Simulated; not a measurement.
# Alloy of InP and GaP (4 of 32 In sites exchanged), 64 atoms

Aim: relax the alloy cell and compare the gap by PBEsol and r²SCAN.

All numbers are computed with an electronic-structure code (PAW, plane waves).

## Step 1: Starting point

64 atoms (4 Ga, 28 In, 32 P); a = 11.651 Å, b = 11.651 Å, c = 11.651 Å, α = 90.00°, β = 90.00°, γ = 90.00°. All atoms were shaken off their sites by about 0.02 Å along each axis; atoms next to an added one may be pushed further to make room.

Steps to follow: (2) PBEsol cell relaxation at the single k point (¼, ¼, ¼), on 1 × NVIDIA H100 80GB HBM3 with 4 threads of AMD EPYC 7R13; (3) r²SCAN single point at the single k point (¼, ¼, ¼), on 1 × NVIDIA H100 80GB HBM3 with 4 threads of AMD EPYC 7R13.

## Step 2: PBEsol relaxation of the cell and the positions

File in.yaml:

```yaml
crystal:
  lattice:
    - [11.650535, 0.000000, 0.000000]
    - [0.000000, 11.650535, 0.000000]
    - [0.000000, 0.000000, 11.650535]
  atoms:
    - { symbol: Ga, position: [0.997937, 0.001212, 0.000114] }
    - { symbol: Ga, position: [0.751345, 0.750802, 0.996331] }
    - { symbol: Ga, position: [0.748199, 0.999382, 0.248198] }
    - { symbol: Ga, position: [0.000116, 0.749676, 0.254013] }
    - { symbol: In, position: [0.000202, 0.999673, 0.497614] }
    - { symbol: In, position: [0.999382, 0.500632, 0.000001] }
    - { symbol: In, position: [0.002967, 0.498315, 0.499082] }
    - { symbol: In, position: [0.496769, 0.000838, 0.997218] }
    - { symbol: In, position: [0.502110, 0.000869, 0.501262] }
    - { symbol: In, position: [0.503633, 0.497782, 0.000834] }
    - { symbol: In, position: [0.499292, 0.503887, 0.498659] }
    - { symbol: In, position: [0.251102, 0.247553, 0.999417] }
    - { symbol: In, position: [0.248704, 0.249596, 0.500004] }
    - { symbol: In, position: [0.252375, 0.750821, 0.000635] }
    - { symbol: In, position: [0.249554, 0.749952, 0.500095] }
    - { symbol: In, position: [0.750644, 0.249316, 0.001694] }
    - { symbol: In, position: [0.747829, 0.250884, 0.498054] }
    - { symbol: In, position: [0.751403, 0.752630, 0.497703] }
    - { symbol: In, position: [0.253050, 0.002363, 0.250807] }
    - { symbol: In, position: [0.249832, 0.997234, 0.750542] }
    - { symbol: In, position: [0.252692, 0.500310, 0.251132] }
    - { symbol: In, position: [0.250665, 0.501871, 0.747377] }
    - { symbol: In, position: [0.746897, 0.000936, 0.749197] }
    - { symbol: In, position: [0.749962, 0.499749, 0.247535] }
    - { symbol: In, position: [0.749436, 0.497564, 0.751083] }
    - { symbol: In, position: [0.001631, 0.250067, 0.249101] }
    - { symbol: In, position: [0.999964, 0.252184, 0.750773] }
    - { symbol: In, position: [0.998541, 0.748124, 0.750900] }
    - { symbol: In, position: [0.497813, 0.249436, 0.248338] }
    - { symbol: In, position: [0.501584, 0.248451, 0.751736] }
    - { symbol: In, position: [0.501391, 0.748068, 0.251099] }
    - { symbol: In, position: [0.500773, 0.751832, 0.750923] }
    - { symbol: P, position: [0.123441, 0.125267, 0.122624] }
    - { symbol: P, position: [0.128742, 0.125745, 0.624498] }
    - { symbol: P, position: [0.124828, 0.625526, 0.128568] }
    - { symbol: P, position: [0.124411, 0.624941, 0.625804] }
    - { symbol: P, position: [0.623883, 0.124188, 0.124847] }
    - { symbol: P, position: [0.623597, 0.124528, 0.622260] }
    - { symbol: P, position: [0.622908, 0.626277, 0.123789] }
    - { symbol: P, position: [0.624700, 0.625704, 0.624300] }
    - { symbol: P, position: [0.372334, 0.375036, 0.125868] }
    - { symbol: P, position: [0.373890, 0.373573, 0.627372] }
    - { symbol: P, position: [0.376594, 0.876245, 0.127792] }
    - { symbol: P, position: [0.374634, 0.874150, 0.625356] }
    - { symbol: P, position: [0.874160, 0.378546, 0.125493] }
    - { symbol: P, position: [0.872752, 0.372916, 0.623608] }
    - { symbol: P, position: [0.875797, 0.875919, 0.127070] }
    - { symbol: P, position: [0.876027, 0.872059, 0.627930] }
    - { symbol: P, position: [0.377352, 0.125246, 0.372978] }
    - { symbol: P, position: [0.373788, 0.125223, 0.874339] }
    - { symbol: P, position: [0.373846, 0.619746, 0.373294] }
    - { symbol: P, position: [0.372705, 0.627708, 0.876145] }
    - { symbol: P, position: [0.875917, 0.125625, 0.374146] }
    - { symbol: P, position: [0.871578, 0.125658, 0.876842] }
    - { symbol: P, position: [0.876863, 0.623020, 0.375601] }
    - { symbol: P, position: [0.875989, 0.624790, 0.873248] }
    - { symbol: P, position: [0.126710, 0.374738, 0.376674] }
    - { symbol: P, position: [0.129183, 0.380419, 0.875611] }
    - { symbol: P, position: [0.125310, 0.879297, 0.377595] }
    - { symbol: P, position: [0.124215, 0.873756, 0.875608] }
    - { symbol: P, position: [0.622635, 0.374121, 0.375422] }
    - { symbol: P, position: [0.625399, 0.374388, 0.872465] }
    - { symbol: P, position: [0.624088, 0.874580, 0.376540] }
    - { symbol: P, position: [0.622470, 0.876492, 0.873245] }
  symmetry: { detect: false }
kpoints:
  mp_grid: { grid: [1, 1, 1], shift: [0.25, 0.25, 0.25] }
hamiltonian:
  xc: pbesol
scf:
  occupations: { method: fermi_dirac, width: 0.01 }
relax:
  f_tol: 0.03
  max_steps: 80
  escape_saddle: false
  adjacent_minimum: "off"
  cell: { fix: [shape] }
output:
  forces: true
  eigenvalues: true
  populations: true
```

Command:

```sh
$ dft run in.yaml --threads 4 --pin off --max-ram 61750MiB --runs-dir r --events-out ev --progress --plain --backend cuda --devices 0, --max-vram 37GiB
```

Standard output:

```text
Pseudopotentials: kind: paw
Functional definition: PBEsol
  exchange = pbesol_x
  correlation = pbesol_c
Crystal: 64 atoms, lattice volume = 1581.385 Å³
Basis set: ecut = 420 eV, 31103 PW (Γ), exchange–correlation on 160×160×160 points (8 copies of the dense FFT grid, shifted against one another)
Bands: 352, of which v1, the nominal top of the filled ones, is band 288 counted from 1 (287 counted from 0)
Symmetry: 1 space group operations
k-points: 1
Non-local potential: Ga, projectors of the file, l = 0: 2, l = 1: 2, l = 2: 3, l = 3: 1
Non-local potential: In, projectors of the file, l = 0: 2, l = 1: 2, l = 2: 2, l = 3: 2
Non-local potential: P, projectors of the file, l = 0: 2, l = 1: 2, l = 2: 2
PAW form: soft (Blöchl's): semilocal exchange-correlation on the pseudo side does not see the compensation charge
PAW frozen core: Ga, regenerated for the run's functional, and the local potential with it (the file was generated under x = pbe(κ = 0.804, μ = 0.2195149727645171), c = pbe(β = 0.06672455060314922))
PAW frozen core: In, regenerated for the run's functional, and the local potential with it (the file was generated under x = pbe(κ = 0.804, μ = 0.2195149727645171), c = pbe(β = 0.06672455060314922))
PAW frozen core: P, regenerated for the run's functional, and the local potential with it (the file was generated under x = pbe(κ = 0.804, μ = 0.2195149727645171), c = pbe(β = 0.06672455060314922))
PAW one-centre angular grid: Ga, 590 points (default); XC on 64 Gauss nodes
PAW one-centre angular grid: In, 590 points (default); XC on 64 Gauss nodes
PAW one-centre angular grid: P, 110 points (default); XC on 64 Gauss nodes
Initial density: superposition of atomic densities (neutral atoms: chi_scale 0, normalization atom), corrected by the library's trained network
Initial wavefunctions: pseudopotential atomic-orbital guess
Functional: x = pbesol(κ = 0.804, μ = 0.12345679012345678), c = pbesol(β = 0.046)
SCF iter   1: F=—  HF=-193378.513819 eV  |F-HF|=—  |Δ(HF+E_count)|=         —  Δρ=5.84e-3  dr2=8.26e-1  ethr=1.77e-3  ⟨swp⟩=8.0  Hψ=1639  notcnv=0  defer=4
preconditioner: auto → Resta (q_TF=auto, 2.306 Å⁻¹)  ε∞=3.9  [insulator: Δε(μ)=1.534 eV  Ē_g=13.235 eV  σ=0.010 eV  W_gap=1.00  n_scr=340 (ndim 8)  ℏωp=22.4 eV  f_vac=0.020  D(μ)=0.00/eV (n_scr^D=0)  ε∞_Penn≈3.9]
SCF iter   2: F=—  HF=-193378.277765 eV  |F-HF|=—  |Δ(HF+E_count)|=   2.36e-1  Δρ=2.45e-3  dr2=1.50e-1  ethr=1.43e-4  ⟨swp⟩=2.0  Hψ=481  notcnv=0  defer=59
SCF iter   3: F=—  HF=-193378.245367 eV  |F-HF|=—  |Δ(HF+E_count)|=   3.24e-2  Δρ=5.25e-4  dr2=6.56e-3  ethr=2.61e-5  ⟨swp⟩=3.0  Hψ=430  notcnv=0  defer=59
SCF iter   4: F=—  HF=-193378.249857 eV  |F-HF|=—  |Δ(HF+E_count)|=   4.49e-3  Δρ=1.96e-4  dr2=1.43e-3  ethr=1.14e-6  ⟨swp⟩=2.0  Hψ=586  notcnv=0  defer=59
SCF iter   5: F=—  HF=-193378.246789 eV  |F-HF|=—  |Δ(HF+E_count)|=   3.07e-3  Δρ=7.67e-5  dr2=1.63e-4  ethr=2.49e-7  ⟨swp⟩=2.0  Hψ=581  notcnv=0  defer=59
SCF iter   6: F=—  HF=-193378.246817 eV  |F-HF|=—  |Δ(HF+E_count)|=   2.80e-5  Δρ=2.44e-5  dr2=1.40e-5  ethr=2.83e-8  ⟨swp⟩=3.0  Hψ=582  notcnv=0  defer=59
SCF iter   7: F=—  HF=-193378.248133 eV  |F-HF|=—  |Δ(HF+E_count)|=   1.32e-3  Δρ=8.41e-6  dr2=1.68e-6  ethr=2.43e-9  ⟨swp⟩=2.0  Hψ=640  notcnv=0  defer=59
SCF iter   8: F=—  HF=-193378.248134 eV  |F-HF|=—  |Δ(HF+E_count)|=   1.05e-6  Δρ=2.12e-6  dr2=1.73e-7  ethr=2.91e-10  ⟨swp⟩=2.0  Hψ=581  notcnv=0  defer=59
SCF iter   9: F=-193378.248134 eV  HF=-193378.248134 eV  |F-HF|=4.51e-9  |Δ(HF+E_count)|=   6.76e-8  Δρ=8.74e-7  dr2=2.01e-8  ethr=1.74e-11  ⟨swp⟩=13.0  Hψ=1605  notcnv=0
SCF 1 converged in 9 iterations: F = -193378.248134 eV  dr2 = 2.01e-8
relax step   1: F+E_penalty+E_count = -193378.24813365 eV  Δ(F+E_penalty+E_count) = +0.000e0 eV  max|allowed force component| = 1.008e0 eV/Å  Δτ_max = 0.0000 Å  P = +0.419 GPa  Ω = 1581.385 Å³  fix = [alpha, beta, gamma, b/a, c/a]  reactions: b/a -0.010, c/a +0.017 GPa; alpha +0.279, beta +0.488, gamma +0.589 GPa/rad  (9 SCF iters, dr2 threshold 1.00e-7 eV, accepted)
[... 13 lines left out ...]
relax step   2: F+E_penalty+E_count = -193379.83379329 eV  Δ(F+E_penalty+E_count) = -1.586e0 eV  max|allowed force component| = 1.536e-1 eV/Å  Δτ_max = 0.1960 Å  P = -0.352 GPa  Ω = 1588.107 Å³  energy of the carried Pulay correction = -1.563e-3 eV  fix = [alpha, beta, gamma, b/a, c/a]  reactions: b/a -0.001, c/a +0.002 GPa; alpha +0.397, beta +0.426, gamma +0.422 GPa/rad  (7 SCF iters, dr2 thresh [...]
[... 7 lines left out ...]
relax step   3: F+E_penalty+E_count = -193379.87555939 eV  Δ(F+E_penalty+E_count) = -4.177e-2 eV  max|allowed force component| = 3.298e-2 eV/Å  Δτ_max = 0.0351 Å  P = -0.035 GPa  Ω = 1580.587 Å³  energy of the carried Pulay correction = +1.859e-4 eV  fix = [alpha, beta, gamma, b/a, c/a]  reactions: b/a -0.000, c/a +0.000 GPa; alpha +0.423, beta +0.413, gamma +0.416 GPa/rad  (6 SCF iters, dr2 thres [...]
[... 10 lines left out ...]
relax step   4: F+E_penalty+E_count = -193379.87679952 eV  Δ(F+E_penalty+E_count) = -1.240e-3 eV  max|allowed force component| = 1.401e-2 eV/Å  Δτ_max = 0.0102 Å  P = +0.001 GPa  Ω = 1579.702 Å³  energy of the carried Pulay correction = +3.923e-4 eV  fix = [alpha, beta, gamma, b/a, c/a]  reactions: b/a -0.000, c/a +0.000 GPa; alpha +0.408, beta +0.420, gamma +0.416 GPa/rad  (6 SCF iters, dr2 thres [...]
[... 8 lines left out ...]
relax step   5: F+E_penalty+E_count = -193379.87679971 eV  Δ(F+E_penalty+E_count) = -1.924e-7 eV  max|allowed force component| = 1.400e-2 eV/Å  Δτ_max = 0.0000 Å  P = -0.000 GPa  Ω = 1579.702 Å³  fix = [alpha, beta, gamma, b/a, c/a]  reactions: b/a -0.000, c/a +0.000 GPa; alpha +0.408, beta +0.420, gamma +0.416 GPa/rad  stress off target by 1.43e-4 GPa on what of the cell is left free  SCF on the [...]
SCF converged after 4 iterations
Free energy (F): -193379.876800 eV
Harris-Foulkes:  -193379.876800 eV  (|F-HF|=5.24e-10)
Internal energy: -193379.876800 eV  (E = F + TS)
E sigma→0 (E₀):  -193379.876800 eV
Fermi energy:    7.467959 eV
--- Per-component energies (eV) ---
  E_band       = -1782.133482
  E_kinetic    = 9518.826032
  E_local      = -48315.904870  (includes V_loc(G=0)·N_el)
  E_nonlocal   = 13118.889187
  E_hartree    = 19631.265611
  E_xc         = -8191.367412
  E_vxc        = -4957.550497  (∫ρ·V_xc dr)
  E_paw        = -139909.413508  (= ΣΔE_a)
  E_vpaw       = -10408.924769  (= ΣTr[D̂ρ^β])
  E_aug_tail   = 0.000371  (compensation charges beyond the density's cutoff)
  E_ewald      = -39243.704465
  E_core_change = 11.532255  (= ΣΔE_core)
  E_smearing   = -0.000000  (= −TS)
  E_closure    = -0.000000  (closes the sum)
  Σ components = -193379.876800   (vs F -193379.876800, Δ=0.00e0)
--- Forces (eV/Å), atoms counted from 1 ---
  atom   1  Ga    -0.00227538     0.00365181    -0.00103858
  atom   2  Ga    -0.00740995    -0.00766725     0.00208727
  atom   3  Ga    -0.00173364     0.00347549     0.00277516
  atom   4  Ga    -0.00269291     0.00580319    -0.00215137
  atom   5  In     0.00339038     0.00745386     0.00665520
  atom   6  In    -0.00630004     0.00032576     0.00062787
  atom   7  In    -0.00106653     0.00065985    -0.00072480
  atom   8  In     0.00335761    -0.00270538     0.00314111
  atom   9  In     0.00164023     0.00427008    -0.00485232
  atom  10  In    -0.00379309    -0.00226954    -0.00564816
  atom  11  In    -0.00200892    -0.00069820    -0.00402591
  atom  12  In     0.00130558     0.00139240     0.00207364
  atom  13  In     0.00189953     0.00462383     0.00176049
  atom  14  In    -0.00951841     0.00685165     0.00682796
  atom  15  In    -0.00078674    -0.00411404     0.00051135
  atom  16  In    -0.01098771     0.00633657    -0.01400495
  atom  17  In    -0.00808628    -0.00092857    -0.00110171
  atom  18  In    -0.00322602     0.00003873    -0.00645021
  atom  19  In     0.00208242     0.01279091     0.01005473
  atom  20  In     0.00467050     0.00401998     0.00500464
  atom  21  In    -0.00498773    -0.00186924     0.00424216
  atom  22  In     0.00178340    -0.00163998     0.00168398
  atom  23  In    -0.00569660     0.00045191    -0.00486274
  atom  24  In    -0.00967121    -0.00206957     0.00023619
  atom  25  In    -0.00591580     0.00081757    -0.00225839
  atom  26  In    -0.00933611     0.00200357    -0.00184128
  atom  27  In     0.00126259     0.00178916    -0.00039302
  atom  28  In     0.00099145     0.00108512     0.00074557
  atom  29  In     0.00254700     0.00190356     0.00040596
  atom  30  In    -0.00013119     0.00135201    -0.00568738
  atom  31  In    -0.01153545    -0.00579653     0.00680267
  atom  32  In     0.00045622    -0.00023622     0.00072610
  atom  33  P      0.00585241    -0.00388597     0.00229042
  atom  34  P     -0.00506280    -0.00455200    -0.00609781
  atom  35  P      0.00453150    -0.00169432    -0.00448999
  atom  36  P     -0.00064452     0.00152446    -0.00053293
  atom  37  P      0.00317319    -0.00280223     0.00278587
  atom  38  P      0.00266104    -0.00156516     0.00586712
  atom  39  P      0.01368005     0.00755007    -0.00207606
  atom  40  P      0.00175370    -0.00069802     0.00261704
  atom  41  P     -0.00114160     0.00019794    -0.00205474
  atom  42  P     -0.00353445    -0.00210104     0.00345565
  atom  43  P      0.00303960    -0.00311257    -0.00738180
  atom  44  P     -0.00486044    -0.00105749    -0.00011577
  atom  45  P      0.01000386     0.00001916     0.00248111
  atom  46  P      0.00266846     0.00081685     0.00054804
  atom  47  P      0.01019864    -0.00039365     0.00063467
  atom  48  P     -0.00043536    -0.00113842     0.00006795
  atom  49  P     -0.00329457    -0.00827045    -0.00614638
  atom  50  P     -0.00329863    -0.00094148    -0.00201938
  atom  51  P      0.00975319     0.00530870    -0.00354401
  atom  52  P      0.00463831    -0.00357480    -0.00363157
  atom  53  P      0.00448245    -0.00277425    -0.00408271
  atom  54  P      0.00068099    -0.00425890     0.01068271
  atom  55  P      0.00098930    -0.00086103     0.00252834
  atom  56  P      0.00661484     0.00094649     0.00354024
  atom  57  P      0.00500399     0.00017417     0.00055375
  atom  58  P      0.00116905    -0.00373665    -0.00329036
  atom  59  P      0.00054512    -0.00175089    -0.00428277
  atom  60  P      0.00278412    -0.00828376    -0.00565926
  atom  61  P      0.00263286    -0.00128065     0.00284249
  atom  62  P      0.00738581    -0.00284010     0.00882874
  atom  63  P      0.00260151    -0.00049570     0.00579171
  atom  64  P     -0.00279918     0.00442857    -0.00143098
  max |Σ_I F_I| component: 6.50e-7 eV/Å
--- Stress (GPa, compression-positive) ---
       -0.000076      -0.416326      -0.420254
       -0.416326      -0.000276      -0.408413
       -0.420254      -0.408413      -0.000075
  P = ⅓ Tr σ = -0.0001 GPa (-0.001 kbar)
--- Band table (eV) ---
  k-point 0: bands = [... 276 lower levels ..., "5.8167", "5.8574", "5.9203", "5.9208", "5.9320", "5.9933", "5.9948", "6.2321", "6.2327", "6.2926", "6.6629", "6.6639", "8.2656", "8.4632", "8.7563", "8.7602", "8.7615", "9.0134", "9.0143", "9.0702", "9.1899", "9.2129", "9.2139", "9.2494", ... 52 higher levels ...]
--- Relaxed structure (4 steps of the walk, 4 accepted, 1 SCFs on fresh bases) ---
  F+E_penalty+E_count = -193379.87679971 eV   max|allowed force component| = 1.400e-2 eV/Å   (the final SCF, on the basis selected at the relaxed cell)
  cell:  # Å, volume = 1579.7020 Å³
    - [11.646400666392266, 4.638416680749161e-143, 4.0624956606167733e-143]
    - [4.638416680749161e-143, 11.646400666392266, 1.1585494539239717e-143]
    - [4.0624956606167733e-143, 1.1585494539239717e-143, 11.646400666392266]
  atoms:
    - { symbol: Ga, position: [0.9951570162758029, -0.004602728690040565, 0.0038453285703827314] }
    - { symbol: Ga, position: [0.7539219635493734, 0.75407861514022, 1.0039401281460392] }
[... 62 atoms left out; the next input holds them all, rounded ...]
--- Löwdin populations: 64 sites ---
  site symbol       q [e]
     0     Ga     12.9574
     1     Ga     12.9576
     2     Ga     12.9575
     3     Ga     12.9574
     4     In     12.7337
     5     In     12.7319
     6     In     12.7282
     7     In     12.7318
     8     In     12.7282
     9     In     12.7279
    10     In     12.7337
    11     In     12.7281
    12     In     12.7354
    13     In     12.7315
    14     In     12.7282
    15     In     12.7315
    16     In     12.7282
    17     In     12.7315
    18     In     12.7337
    19     In     12.7282
    20     In     12.7282
    21     In     12.7336
    22     In     12.7318
    23     In     12.7319
    24     In     12.7279
    25     In     12.7339
    26     In     12.7282
    27     In     12.7319
    28     In     12.7282
    29     In     12.7337
    30     In     12.7319
    31     In     12.7279
    32      P      5.1655
    33      P      5.2263
    34      P      5.1655
    35      P      5.2273
    36      P      5.1655
    37      P      5.2274
    38      P      5.1663
    39      P      5.2286
    40      P      5.2250
    41      P      5.2291
    42      P      5.2296
    43      P      5.2249
    44      P      5.2297
    45      P      5.2249
    46      P      4.9956
    47      P      5.2296
    48      P      5.2264
    49      P      5.2273
    50      P      5.2274
    51      P      5.2286
    52      P      5.1656
    53      P      5.1655
    54      P      5.1654
    55      P      5.1662
    56      P      5.2263
    57      P      5.2273
    58      P      5.1654
    59      P      5.1655
    60      P      5.2274
    61      P      5.2287
    62      P      5.1655
    63      P      5.1661
  spilling = 0.002438 (of n_electrons = 576.000000)
```

Run time: 33 s. Hardware: 1 × NVIDIA H100 80GB HBM3 with 4 threads of AMD EPYC 7R13, shared host; peak host memory 1.5 GiB.

Recorded steps of the relaxation (solves on a freshly chosen basis count as rows, and their energies jump a little):

```tsv
accepted step	energy change (eV)	largest force component (eV/Å)	SCF cycles	pressure (GPa)
1	0.000	1.008	9	0.42
2	-1.586	0.154	7	-0.35
3	-1.627	0.033	6	-0.04
4	-1.629	0.014	6	0.00
5	-1.629	0.014	4	0.00
```

Largest shifts, less the median shift:

```tsv
atom	shift (Å)	dx	dy	dz
P59	0.221	-0.111	-0.137	-0.133
P64	0.197	0.126	-0.092	0.121
P56	0.188	-0.096	0.107	0.120
P63	0.182	0.106	0.098	-0.111
P53	0.178	-0.108	-0.104	-0.094
P54	0.174	0.124	-0.095	0.076
P55	0.174	0.062	0.128	-0.099
P60	0.168	-0.088	0.108	0.094
```

|  | before | after | change |
| --- | --- | --- | --- |
| a (Å) | 11.651 | 11.646 | -0.04 % |
| b (Å) | 11.651 | 11.646 | -0.04 % |
| c (Å) | 11.651 | 11.646 | -0.04 % |
| volume (Å³/atom) | 24.709 | 24.683 | -0.11 % |

Bond lengths by pair after relaxation (within a distance cut, which drops stretched bonds):

```tsv
pair	count	mean (Å)	spread (Å)	least	most
Ga–P	16	2.399	0.021	2.384	2.437
In–P	112	2.540	0.010	2.519	2.558
```

Spacing of the frontier levels at the single k point (¼, ¼, ¼): 1.60 eV (6.664 to 8.266 eV). This point lies off Γ, so the spacing can exceed the gap by much.

(Part 1 of 2 ends here.)
